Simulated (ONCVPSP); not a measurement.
# Fr: generating and testing an ONCV potential

Do these settings give a usable potential? It is generated, then checked for transferability, scattering, ghosts and hardness.

The numbers are computed with ONCVPSP 4.0.1 (PBEsol, scalar-relativistic, spin-unpolarised reference atom).

## (1) The design

The settings as typed:

* element: francium (Fr, Z = 87)
* type: optimised norm-conserving Vanderbilt (ONCV)
* frozen core: [Xe] 4f14 5d10
* valence charge: 9
* reference configuration: 6s2 6p6 7s1
* partial waves: 6s+7s: rc 3.40 bohr, ncon 3, nbas 6, qcut 2.9 1/bohr, 2 projectors; 6p: rc 2.75 bohr, ncon 4, nbas 7, qcut 4.6 1/bohr, 2 projectors, debl 3.1 Ha; d scattering state at 0.08 Ha: rc 3.70 bohr, ncon 4, nbas 7, qcut 2.8 1/bohr, 1 projector; f scattering state at 0.18 Ha: rc 2.55 bohr, ncon 4, nbas 7, qcut 3.8 1/bohr, local
* local potential: the f channel
* core correction: not asked for

The nodes and maxima of the atom's own shells, from an earlier all-electron run, set the scale for the radii.

All-electron outer shells of the reference configuration (PBEsol, scalar-relativistic, ld1.x):

```json
{"shell": "6s", "level (eV)": "-28.53", "outermost node (bohr)": "0.88", "outermost maximum (bohr)": "1.58"}
{"shell": "6p", "level (eV)": "-12.24", "outermost node (bohr)": "1.01", "outermost maximum (bohr)": "1.93"}
{"shell": "7s", "level (eV)": "-2.17", "outermost node (bohr)": "2.12", "outermost maximum (bohr)": "4.58"}
{"shell": "7p", "level (eV)": "-0.58", "outermost node (bohr)": "2.81", "outermost maximum (bohr)": "6.92"}
{"shell": "6d", "level (eV)": "-0.21", "outermost node (bohr)": "1.29", "outermost maximum (bohr)": "4.75"}
```

## (2) Generating the potential

Fr.dat reads:

```
# ATOM AND REFERENCE CONFIGURATION
# atsym  z   nc   nv     iexc    psfile
  Fr 87.00   13    3  -116133      upf
#
#   n    l    f
    1    0    2.00
    2    0    2.00
    2    1    6.00
    3    0    2.00
    3    1    6.00
    3    2   10.00
    4    0    2.00
    4    1    6.00
    4    2   10.00
    4    3   14.00
    5    0    2.00
    5    1    6.00
    5    2   10.00
    6    0    2.00
    6    1    6.00
    7    0    1.00
#
# PSEUDOPOTENTIAL AND OPTIMIZATION
# lmax
    3
#
#   l,   rc,      ep,       ncon, nbas, qcut
    0    3.40    0.00    3    6    2.90
    1    2.75    0.00    4    7    4.60
    2    3.70    0.08    4    7    2.80
    3    2.55    0.18    4    7    3.80
#
# LOCAL POTENTIAL
# lloc, lpopt,  rc(5),   dvloc0
    3    5    2.55    0.00
#
# VANDERBILT-KLEINMAN-BYLANDER PROJECTORs
# l, nproj, debl
    0    2    3.60
    1    2    3.10
    2    1    1.70
    3    0    3.70
#
# MODEL CORE CHARGE
# icmod, fcfact, rcfact
    0    0.00    0.00
#
# LOG DERIVATIVE ANALYSIS
# epsh1, epsh2, depsh
   -3.00    5.00    0.02
#
# OUTPUT GRID
# rlmax, drl
    6.00    0.01
#
# TEST CONFIGURATIONS
# ncnf
    4
# nvcnf
#   n    l    f
    3
    6    0    2.00
    6    1    6.00
    7    0    0.00
#
    3
    6    0    2.00
    6    1    6.00
    7    0    0.50
#
    4
    6    0    2.00
    6    1    6.00
    7    0    0.00
    7    1    1.00
#
    3
    6    0    1.00
    6    1    6.00
    7    0    1.00
#
```

The run is started by

```console
$ oncvpsp.x < Fr.dat > Fr.out
```

What the program wrote to Fr.out (without the consistency checks and plot data):

```text
ONCVPSP  (Optimized Norm-Conservinng Vanderbilt PSeudopotential)
scalar-relativistic version 4.0.1

#   n    l    f        energy (Ha)
    1    0    2.00    -3.7258929E+03
    2    0    2.00    -6.8161316E+02
    2    1    6.00    -5.7597133E+02
    3    0    2.00    -1.6812709E+02
    3    1    6.00    -1.3837012E+02
    3    2   10.00    -1.1037925E+02
    4    0    2.00    -4.0662511E+01
    4    1    6.00    -3.0927027E+01
    4    2   10.00    -2.0402502E+01
    4    3   14.00    -8.9750435E+00
    5    0    2.00    -8.1506278E+00
    5    1    6.00    -5.2736654E+00
    5    2   10.00    -2.1173089E+00
    6    0    2.00    -1.0485650E+00
    6    1    6.00    -4.4997080E-01
    7    0    1.00    -7.9745428E-02

Reference configufation results
  iterations    26
  all-electron total energy (Ha)   -2.42524199D+04

Begin loop to  construct optimized pseudo wave functions
and semi-local pseudopoentials for all angular momenta

Calculating optimized projector #   1

 for l=   0

    Fraction of norm inside rc  0.988434
    Optimizing pswf for qcut=   2.90 a_B^-1,  ecut=   4.21 Ha
    Residual kinetic energy error=  1.63D-06 Ha

    Energy error per electron        Cutoff
         Ha          eV             Ha
         0.01000     0.27211        1.59
         0.00100     0.02721        2.23
         0.00010     0.00272        2.78
         0.00001     0.00027        3.58

Calculating optimized projector #   2

 for l=   0

    Fraction of norm inside rc  0.117984
    Optimizing pswf for qcut=   2.90 a_B^-1,  ecut=   4.21 Ha
    Residual kinetic energy error=  2.32D-05 Ha

    Energy error per electron        Cutoff
         Ha          eV             Ha
         0.01000     0.27211        1.17
         0.00100     0.02721        1.75
         0.00010     0.00272        2.93
         0.00001     0.00027        6.95

   Wellstate for l =  1  n =  9
     eigenvalue =   2.6500
     asymptotic potential =   3.1500
     half-point radius =  4.8600

Calculating optimized projector #   1

 for l=   1

    Fraction of norm inside rc  0.769979
    Optimizing pswf for qcut=   4.60 a_B^-1,  ecut=  10.56 Ha
    Residual kinetic energy error=  3.94D-06 Ha

    Energy error per electron        Cutoff
         Ha          eV             Ha
         0.01000     0.27211        2.76
         0.00100     0.02721        6.74
         0.00010     0.00272        8.55
         0.00001     0.00027        9.93

Calculating optimized projector #   2

 for l=   1

    Fraction of norm inside rc  0.174602
    Optimizing pswf for qcut=   4.60 a_B^-1,  ecut=  10.56 Ha
    Residual kinetic energy error=  3.15D-04 Ha

    Energy error per electron        Cutoff
         Ha          eV             Ha
         0.01000     0.27211        7.01
         0.00100     0.02721        9.22
         0.00010     0.00272       18.36
         0.00001     0.00027       26.64

WARNING wellstate: moderately localized bound state found for n= 6 l=  2
WARNING scattering state with energy  0.05000000
WARNING will be used for the first projector

   Wellstate for l =  2  n =  6
     eigenvalue =   0.0500
     asymptotic potential =   0.5500
     half-point radius =  6.4003

Calculating optimized projector #   1

 for l=   2

    Fraction of norm inside rc  0.563700
    Optimizing pswf for qcut=   2.81 a_B^-1,  ecut=   3.94 Ha
    Residual kinetic energy error=  1.89D-05 Ha

    Energy error per electron        Cutoff
         Ha          eV             Ha
         0.01000     0.27211        1.92
         0.00100     0.02721        2.75
         0.00010     0.00272        3.55
         0.00001     0.00027        4.34

   Wellstate for l =  3  n =  5
     eigenvalue =   0.1800
     asymptotic potential =   0.6800
     half-point radius = 10.6136

Calculating optimized projector #   1

 for l=   3

    Fraction of norm inside rc  0.101993
    Optimizing pswf for qcut=   3.80 a_B^-1,  ecut=   7.23 Ha
    Residual kinetic energy error=  8.73D-03 Ha

    Energy error per electron        Cutoff
         Ha          eV             Ha
         0.01000     0.27211        7.00
         0.00100     0.02721       23.73
         0.00010     0.00272       30.19
         0.00001     0.00027       38.84

Construct Vanderbilt / Kleinmman-Bylander projectors

B matrix Hermiticity error, ll=   0
   1   2    5.3093E-05

  Orthonormal projector coefficients  7.8218E+00  3.1201E+00

B matrix Hermiticity error, ll=   1
   1   2    2.0850E-04

  Orthonormal projector coefficients  2.0131E+01  3.2726E+00

Pseudoatom total energy  -19.498485

Diagnostic tests using Vanderbilt-Kleinman-Bylander pseudopotentials
  1 or more projectors used as specified by nproj input data

   l    rcore       rmatch      e in        delta e   norm test  slope test

   0   3.4053669   3.5087612  -1.0485650   0.0000013   1.0001108   1.0001033
   0   3.4053669   3.5087612  -0.0797454   0.0000032   1.0000410   0.9999489

   1   2.7620694   2.8459318  -0.4499708  -0.0000010   1.0000301   1.0000349
   1   2.7620694   2.8459318   2.6500292   0.0000189   1.0001457   1.0001457

   2   3.7028459   3.8152723   0.0500000   0.0000002   1.0000004   1.0000004

   3   2.5554115   2.6329993   0.1800000   0.0000010   1.0000011   1.0000011

 Testing for bound ghosts
   n   l    E NL Schr. Eq   E Basis Diag.   E Cutoff

   1   0       -1.048564       -1.024599     11.21
       0                       -0.253791     11.21  WARNING - GHOST(-)
   2   0       -0.079742       -0.072073     11.21

   2   1       -0.449972       -0.449724     29.21

   3   2       -0.007587        0.003568     13.38

 Testing for highly-localized positive-energy ghosts
       l    <radius>/rc     E Basis Diag.   E Cutoff

       1        0.742051        4.931484     29.21  WARNING - GHOST(+)

       1        0.831926       14.170169     29.21  WARNING - GHOST(+)

       1        0.442994       24.737327     29.21  WARNING - GHOST(+)

Test configuration 0

   n   l     f        eae           eps        diff
   1   0  2.0000-3725.89292583
   2   0  2.0000 -681.61315925
   2   1  6.0000 -575.97132875
   3   0  2.0000 -168.12708931
   3   1  6.0000 -138.37012183
   3   2 10.0000 -110.37925153
   4   0  2.0000  -40.66251118
   4   1  6.0000  -30.92702658
   4   2 10.0000  -20.40250219
   4   3 14.0000   -8.97504346
   5   0  2.0000   -8.15062782
   5   1  6.0000   -5.27366543
   5   2 10.0000   -2.11730889
   6   0  2.0000   -1.04856500   -1.04856373    1.27D-06
   6   1  6.0000   -0.44997080   -0.44997180   -1.00D-06
   7   0  1.0000   -0.07974543   -0.07974227    3.15D-06

    Total energies and differences
      AE_ref= -2.42524199D+04  AE_tst= -2.42524199D+04  dif=  0.00D+00
      PS_ref= -1.94984849D+01  PS_tst= -1.94984849D+01  dif=  3.55D-15
      PSP excitation error= -3.55D-15

Test configuration 1

   n   l     f        eae           eps        diff
   1   0  2.0000-3726.08800031
   2   0  2.0000 -681.80819298
   2   1  6.0000 -576.16634395
   3   0  2.0000 -168.32215060
   3   1  6.0000 -138.56517940
   3   2 10.0000 -110.57431086
   4   0  2.0000  -40.85754523
   4   1  6.0000  -31.12204959
   4   2 10.0000  -20.59751623
   4   3 14.0000   -9.17005460
   5   0  2.0000   -8.34547495
   5   1  6.0000   -5.46841937
   5   2 10.0000   -2.31187002
   6   0  2.0000   -1.24264738   -1.24345729   -8.10D-04
   6   1  6.0000   -0.64120160   -0.64130164   -1.00D-04

    Total energies and differences
      AE_ref= -2.42524199D+04  AE_tst= -2.42522740D+04  dif=  1.46D-01
      PS_ref= -1.94984849D+01  PS_tst= -1.93525353D+01  dif=  1.46D-01
      PSP excitation error= -1.72D-05

Test configuration 2

   n   l     f        eae           eps        diff
   1   0  2.0000-3725.98442620
   2   0  2.0000 -681.70464425
   2   1  6.0000 -576.06280693
   3   0  2.0000 -168.21858461
   3   1  6.0000 -138.46161576
   3   2 10.0000 -110.47074608
   4   0  2.0000  -40.75399664
   4   1  6.0000  -31.01850798
   4   2 10.0000  -20.49398029
   4   3 14.0000   -9.06652049
   5   0  2.0000   -8.24204451
   5   1  6.0000   -5.36504755
   5   2 10.0000   -2.20861867
   6   0  2.0000   -1.13973534   -1.14003712   -3.02D-04
   6   1  6.0000   -0.54016417   -0.54019488   -3.07D-05
   7   0  0.5000   -0.14481288   -0.14481862   -5.74D-06

    Total energies and differences
      AE_ref= -2.42524199D+04  AE_tst= -2.42523640D+04  dif=  5.59D-02
      PS_ref= -1.94984849D+01  PS_tst= -1.94425922D+01  dif=  5.59D-02
      PSP excitation error= -4.84D-06

Test configuration 3

   n   l     f        eae           eps        diff
   1   0  2.0000-3725.94870823
   2   0  2.0000 -681.66897305
   2   1  6.0000 -576.02711869
   3   0  2.0000 -168.18297198
   3   1  6.0000 -138.42600092
   3   2 10.0000 -110.43513146
   4   0  2.0000  -40.71840415
   4   1  6.0000  -30.98291355
   4   2 10.0000  -20.45838510
   4   3 14.0000   -9.03092764
   5   0  2.0000   -8.20644821
   5   1  6.0000   -5.32942748
   5   2 10.0000   -2.17296827
   6   0  2.0000   -1.10429466   -1.10551963   -1.22D-03
   6   1  6.0000   -0.50375069   -0.50434652   -5.96D-04
   7   1  1.0000   -0.04619898   -0.04614815    5.08D-05

    Total energies and differences
      AE_ref= -2.42524199D+04  AE_tst= -2.42523614D+04  dif=  5.85D-02
      PS_ref= -1.94984849D+01  PS_tst= -1.94397331D+01  dif=  5.88D-02
      PSP excitation error= -2.21D-04

Test configuration 4

   n   l     f        eae           eps        diff
   1   0  2.0000-3726.31994049
   2   0  2.0000 -682.03740871
   2   1  6.0000 -576.39549505
   3   0  2.0000 -168.55105863
   3   1  6.0000 -138.79405551
   3   2 10.0000 -110.80313122
   4   0  2.0000  -41.08568618
   4   1  6.0000  -31.34998989
   4   2 10.0000  -20.82524473
   4   3 14.0000   -9.39766153
   5   0  2.0000   -8.56932439
   5   1  6.0000   -5.69046232
   5   2 10.0000   -2.52745868
   6   0  1.0000   -1.41464438   -1.44227320   -2.76D-02
   6   1  6.0000   -0.78233360   -0.78720996   -4.88D-03
   7   0  1.0000   -0.27834725   -0.27964651   -1.30D-03

    Total energies and differences
      AE_ref= -2.42524199D+04  AE_tst= -2.42511929D+04  dif=  1.23D+00
      PS_ref= -1.94984849D+01  PS_tst= -1.82578672D+01  dif=  1.24D+00
      PSP excitation error= -1.36D-02
```

It took 4.2 s on 1 thread of Intel Xeon 6975P-C, shared host.

The projector energies used in the d channel were 0.050 Ha; the program set a typed value aside.

All-electron and pseudo partial waves u(r) = r·R(r), from the program's wave files:

| r (bohr) | 6p AE | 6p PS |
| --- | --- | --- |
| 0.185 | 0.0085 | 0.0116 |
| 0.370 | 0.1496 | 0.0471 |
| 0.555 | -0.2945 | 0.1074 |
| 0.740 | -0.3680 | 0.1920 |
| 0.925 | -0.1380 | 0.2967 |
| 1.110 | 0.1700 | 0.4130 |
| 1.295 | 0.4342 | 0.5284 |
| 1.480 | 0.6182 | 0.6296 |
| 1.665 | 0.7246 | 0.7047 |
| 1.850 | 0.7689 | 0.7469 |
| 2.035 | 0.7684 | 0.7547 |
| 2.220 | 0.7380 | 0.7324 |
| 2.405 | 0.6893 | 0.6881 |
| 2.590 | 0.6310 | 0.6309 |
| 2.775 | 0.5688 | 0.5688 |
| 2.960 | 0.5068 | 0.5068 |
| 3.145 | 0.4474 | 0.4474 |
| 3.330 | 0.3921 | 0.3921 |
| 3.515 | 0.3417 | 0.3417 |
| 3.700 | 0.2965 | 0.2965 |
| 3.885 | 0.2563 | 0.2563 |
| 4.070 | 0.2209 | 0.2209 |
| 4.255 | 0.1900 | 0.1899 |
| 4.440 | 0.1631 | 0.1630 |
| 4.625 | 0.1398 | 0.1397 |
| 4.810 | 0.1196 | 0.1196 |

## (3) The configuration tests of the same run

Excitation and ionisation energies from 6s2 6p6 7s1, with the error of the potential.

```tsv
valence configuration	charge	ΔE all-electron (eV)	error AE − PS (meV)
6s2 6p6 7s0	+1	3.971	-0.5
6s2 6p6 7s0.5	+0.5	1.521	-0.1
6s2 6p6 7s0 7p1	0	1.593	-6.0
6s1 6p6 7s1	+1	33.389	-370
```

## (4) Does it scatter like the atom?

Taken from the files of the generation run. The phase is arctan(r·R′/R) of the radial function R, unwrapped, with energies in Ha. A pole is an energy at which the radial function vanishes at the test radius. The pseudo phase is shifted by a multiple of π to meet the all-electron one at the reference energy. Levels narrower than the energy grid can be missing from the poles. Where the grid stepped over a known ghost or core level, its pole and its step of π were put in at the level's energy. The last column is the largest difference on the grid between −0.5 and +0.5 Ha.

| channel | radius (bohr) | reference (Ha) | poles AE | poles PS | window around the reference with phases within 0.05 rad (Ha) | largest difference near zero (rad) |
| --- | --- | --- | --- | --- | --- | --- |
| s | 3.45 | -0.08 | -1.01, 1.15, 4.28 | -1.01, -0.25, 1.14, 3.99 | -0.3 to 2.1 | 3.142 |
| p | 2.80 | -0.45 | -0.01, 3.62 | -0.00, 3.67 | below 1.0 | 0.009 |
| d | 3.75 | 0.05 | -2.10, 0.42, 2.32 | 0.42, 1.96, 3.00 | -2.1 to 1.0 | 0.001 |
| f | 2.59 | 0.18 | 0.74, 3.65 | 0.92 | below 0.5 | 0.029 |

Phases (rad) along the scan:

| E (Ha) | s AE | s PS | f AE | f PS |
| --- | --- | --- | --- | --- |
| -2.98 | 1.425 | 4.567 | 1.392 | 1.397 |
| -2.54 | 1.408 | 4.550 | 1.376 | 1.382 |
| -2.10 | 1.384 | 4.525 | 1.354 | 1.362 |
| -1.66 | 1.340 | 4.482 | 1.325 | 1.335 |
| -1.22 | 1.163 | 4.305 | 1.280 | 1.294 |
| -0.78 | -1.821 | 1.320 | 1.202 | 1.221 |
| -0.34 | -2.129 | 1.012 | 1.012 | 1.039 |
| 0.10 | -3.770 | -3.770 | 0.017 | 0.025 |
| 0.54 | -4.514 | -4.515 | -1.397 | -1.348 |
| 0.98 | -4.675 | -4.676 | -1.726 | -1.593 |
| 1.42 | -4.769 | -4.772 | -2.155 | -1.715 |
| 1.86 | -4.890 | -4.903 | -3.789 | -1.840 |
| 2.30 | -5.400 | -5.662 | -4.412 | -2.063 |
| 2.74 | -7.467 | -7.564 | -4.572 | -2.767 |
| 3.18 | -7.715 | -7.747 | -4.653 | -3.984 |
| 3.62 | -7.791 | -7.815 | -4.709 | -4.380 |
| 4.06 | -7.835 | -7.861 | -4.761 | -4.525 |
| 4.50 | -7.871 | -7.909 | -4.822 | -4.602 |
| 4.94 | -7.910 | -7.993 | -4.923 | -4.654 |

## (5) Plane-wave cutoff and ghosts

From the same output: the cutoffs (Ha) at which the residual kinetic energy of the hardest occupied pseudo-wave falls to 1 and 0.1 mHa per electron are 6.7 Ha and 8.6 Ha.

The program's own ghost test: GHOST(-) flagged for s at -6.9 eV; GHOST(+) flagged for p at 134.2 eV, p at 385.6 eV, p at 673.1 eV.

Cutoff (Ha) at which the first wave of each channel reaches a given error (Ha per electron):

| error | s | p | d | f |
| --- | --- | --- | --- | --- |
| 1.0e-02 | 1.6 | 2.8 | 1.9 | 7.0 |
| 3.2e-03 | 2.0 | 5.4 | 2.3 | 10.0 |
| 1.0e-03 | 2.2 | 6.7 | 2.8 | 23.7 |
| 3.2e-04 | 2.5 | 7.8 | 3.2 | 28.0 |
| 1.0e-04 | 2.8 | 8.5 | 3.5 | 30.2 |
| 3.2e-05 | 3.1 | 9.2 | 3.9 | 32.9 |
| 1.0e-05 | 3.6 | 9.9 | 4.3 | 38.8 |

## (6) What came out

| quantity | value |
| --- | --- |
| cutoffs for 1 and 0.1 mHa per electron, occupied waves | 6.7 Ha and 8.6 Ha |
| bound ghosts | s at -6.91 eV |
| GHOST(+) flags | p at 134 eV, p at 386 eV (1 near or above the test basis's cutoff) |
| largest test error (AE − PS) | -370 meV, for 6s1 6p6 7s1 |
| largest phase difference near zero energy, channels read | 3.142 rad |
| projector energies reset by the program | d: 0.050 Ha |

In words: It has a bound ghost (s), a state that the atom doesn't have, and that rules the file out. The worst unpolarised test, 6s1 6p6 7s1, is off by 370 meV on 33.4 eV; by total energies transferability rates as poor. The potential is soft on the atom at that tolerance: the looser tolerance needs 6.7 Ha. At the looser tolerance the 6p wave is the slowest; 6s needs 2 Ha. That counts occupied waves only; other projectors can need more. Near zero energy the largest phase difference among the channels read is 3.14 rad, in the s channel. A step near π is an extra or missing state, not a misfit of shape. The pseudo curves have a pole with no partner nearby in the atom's: s at -0.25 Ha. The program also flags highly localised states, GHOST(+) (p). These are tests on the free atom; a crystal test is still owed.
